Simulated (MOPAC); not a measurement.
**CH4BrIn (SMILES [CH3][InH][Br]) at PM6**

Aim: the vertical ionisation energy of CH4BrIn at PM6, from 2 runs. 

Program for the calculation: MOPAC 23.2.5.

6 further runs of the same task are left out: 6 set aside as unsound or not needed.

## (1) The molecule

CH4BrIn has 7 atoms, charge 0, and is taken as a singlet. SMILES: `[CH3][InH][Br]`. The shape was relaxed beforehand at PM6.

Bond lengths: C1–In2 2.128 Å, In2–Br3 2.524 Å, C1–H4 1.083 Å, C1–H5 1.085 Å, C1–H6 1.085 Å, In2–H7 1.840 Å. Angles: C1–In2–Br3 111.6°, C1–In2–H7 132.0°, Br3–In2–H7 116.4°, In2–C1–H4 109.6°, In2–C1–H5 109.3°, In2–C1–H6 109.3°, H4–C1–H5 109.9°, H4–C1–H6 109.9°, H5–C1–H6 108.8°.

## (2) Vibrational wavenumbers at PM6

input.mop

```
FORCE THERMO(200,600,200) PM6 AUX(PRECISION=6) T=10M THREADS=1
CH4BrIn, PM6
[CH3][InH][Br]
C     -0.972773 1     0.392419 1    -0.301523 1
In     1.035020 1    -0.248859 1    -0.009445 1
Br     1.288036 1    -1.567157 1     2.128424 1
H     -1.046585 1     0.945242 1    -1.229524 1
H     -1.624395 1    -0.474130 1    -0.335565 1
H     -1.271962 1     1.023348 1     0.528600 1
H      2.560766 1    -0.016465 1    -1.011630 1
```

Command:

```
$ mopac input.mop
```

input.out:

```text
MOPAC v23.2.5
PM6 CALCULATION RESULTS
[...]
           Empirical Formula: C H4 In Br  =     7 atoms
      MOLECULAR POINT GROUP   :   Cs
[...]
 DIPOLE           X         Y         Z       TOTAL
 POINT-CHG.    -0.532    -5.218     0.001     5.245
 HYBRID        -0.529     1.274    -0.001     1.380
 SUM           -1.061    -3.943    -0.001     4.083
          GRADIENT NORM =   0.04200
[...]
         ENERGY IS NOT MEANINGFULL. ZERO POINT ENERGY PRINTED
[...]
 FREQUENCY           -57.16         C 1 -- H 4         +33.5% (-99.9%)      0.0%
[...]
 FREQUENCY           110.11         C 1 -- In2         +30.6% (598.8%)      3.1%
[...]
 FREQUENCY          2539.78         In2 -- H 7        +100.0% (100.0%)    100.0%
[...]
 FREQUENCY          2716.51         C 1 -- H 6         +49.1% ( 72.2%)     97.8%
[...]
 FREQUENCY          2720.27         C 1 -- H 4         +66.4% ( 84.0%)     99.4%
[...]
 FREQUENCY          2800.43         C 1 -- H 6         +34.0% ( 56.0%)     96.8%
[...]
   TEMP. (K)   PARTITION FUNCTION   H.O.F.    ENTHALPY  HEAT CAPACITY ENTROPY
                                   KCAL/MOL   CAL/MOLE    CAL/K/MOL  CAL/K/MOL
 298.00  VIB.     0.2047D+02                  1843.6978    11.3630    12.1867
         ROT.     0.2204D+06                   888.2803     2.9808    27.4298
         INT.     0.4513D+07                  2731.9781    14.3438    39.6165
         TRA.     0.2958D+28                  1480.4672     4.9680    41.9382
         TOT.                        9.394    4212.4453    19.3118    81.5547
 200.00  VIB.     0.7151D+01                   876.6051     8.2751     8.2923
         ROT.     0.1212D+06                   596.1613     2.9808    26.2412
[...]
           FORCE CONSTANT IN CARTESIAN COORDINATES (Millidynes/A)
    ATOM   CHEMICAL       X               Y               Z
   NUMBER   SYMBOL  FORCE CONSTANT  FORCE CONSTANT  FORCE CONSTANT
      1       C        4.764634        5.956984        5.785000
      2      In        5.306738        4.390481        0.617964
      3      Br        0.384334        1.992869        0.024623
      4       H        0.954744        3.771129        0.529737
      5       H        0.953384        1.366293        2.938306
      6       H        0.953196        1.366084        2.938704
      7       H        1.753545        2.160876        0.072330
[...]
 * JOB ENDED NORMALLY *
[...]
```

Wall time 0.1 s (1 thread of AMD EPYC 9R45 (Zen 5), shared host).

## (3) The doublet cation: a single-point energy at PM6

job.mop

```
PM6 UHF CHARGE=1 DOUBLET DISP 1SCF AUX(PRECISION=9) THREADS=1
PM6 energy

C -0.972773 1 0.392419 1 -0.301523 1
In 1.035020 1 -0.248859 1 -0.009445 1
Br 1.288036 1 -1.567157 1 2.128424 1
H -1.046585 1 0.945242 1 -1.229524 1
H -1.624395 1 -0.474130 1 -0.335565 1
H -1.271962 1 1.023348 1 0.528600 1
H 2.560766 1 -0.016465 1 -1.011630 1
```

Command:

```
$ mopac job.mop
```

job.out:

```text
MOPAC v23.2.5
PM6 CALCULATION RESULTS
[...]
           Empirical Formula: C H4 In Br  =     7 atoms
      MOLECULAR POINT GROUP   :   Cs
[...]
     SCF FIELD WAS ACHIEVED
[...]
                              SUM =        231.98052 KCAL/MOL = FINAL HEAT OF FORMATION
          TOTAL ENERGY            =       -449.81974 EV
          ELECTRONIC ENERGY       =      -1058.27362 EV
          CORE-CORE REPULSION     =        608.45389 EV
          COSMO AREA              =        122.77 SQUARE ANGSTROMS
          COSMO VOLUME            =        109.19 CUBIC ANGSTROMS
          IONIZATION POTENTIAL    =         16.390046 EV
          ALPHA SOMO LUMO (EV)    =        -16.517 -5.671
          BETA  SOMO LUMO (EV)    =        -16.390 -9.092
          NO. OF ALPHA ELECTRONS  =          9
          NO. OF BETA  ELECTRONS  =          8
          MOLECULAR WEIGHT        =        210.7666         POINT GROUP:  Cs
[...]
                             CARTESIAN COORDINATES
   1    C       -0.972773000     0.392419000    -0.301523000
   2   In        1.035020000    -0.248859000    -0.009445000
   3   Br        1.288036000    -1.567157000     2.128424000
   4    H       -1.046585000     0.945242000    -1.229524000
   5    H       -1.624395000    -0.474130000    -0.335565000
   6    H       -1.271962000     1.023348000     0.528600000
   7    H        2.560766000    -0.016465000    -1.011630000
           Empirical Formula: C H4 In Br  =     7 atoms
      MOLECULAR POINT GROUP   :   Cs
[...]
              NET ATOMIC CHARGES AND DIPOLE CONTRIBUTIONS
  ATOM NO.   TYPE          CHARGE      No. of ELECS.   s-Pop       p-Pop       d-Pop
    1          C          -0.576337        4.5763     1.11123     3.46510
    2         In           0.467566        2.5324     1.17263     1.35980
    3         Br           0.317586        6.6824     1.98383     4.69649     0.00209
    4          H           0.202606        0.7974     0.79739
    5          H           0.187443        0.8126     0.81256
    6          H           0.187525        0.8125     0.81247
    7          H           0.213611        0.7864     0.78639
 DIPOLE           X         Y         Z       TOTAL
 POINT-CHG.     1.227     0.726    -1.722     2.235
 HYBRID        -0.608    -0.583     1.235     1.495
 SUM            0.619     0.142    -0.487     0.801
[...]
                    (S**2)  =    0.752990
[...]
 * JOB ENDED NORMALLY *
[...]
```

It took 0.04 s on 1 thread of AMD EPYC 9R45 (Zen 5), shared host.

## (4) Results

Level: PM6.

| quantity | value |
| --- | --- |
| run 2, PM6: heat of formation | 9.4 kcal/mol |
| run 2, PM6: lowest harmonic wavenumber | 57i cm⁻¹ (imaginary) |
| run 2, PM6: highest harmonic wavenumber | 2800 cm⁻¹ |
| doublet cation: total energy | -16.53057 Eh |
| doublet cation: HOMO energy (over α and β) | -16.39 eV |
| doublet cation: LUMO energy (over α and β) | -9.09 eV |
| doublet cation: heat of formation | 232.0 kcal/mol |
| doublet cation: ⟨S²⟩ | 0.753 |
| vertical ionisation energy (to the doublet cation) | 9.652 eV |

**Reading.** The vertical ionisation energy comes to 9.65 eV (223 kcal/mol). 1 mode is imaginary (lowest 57i cm⁻¹): a first-order saddle point.
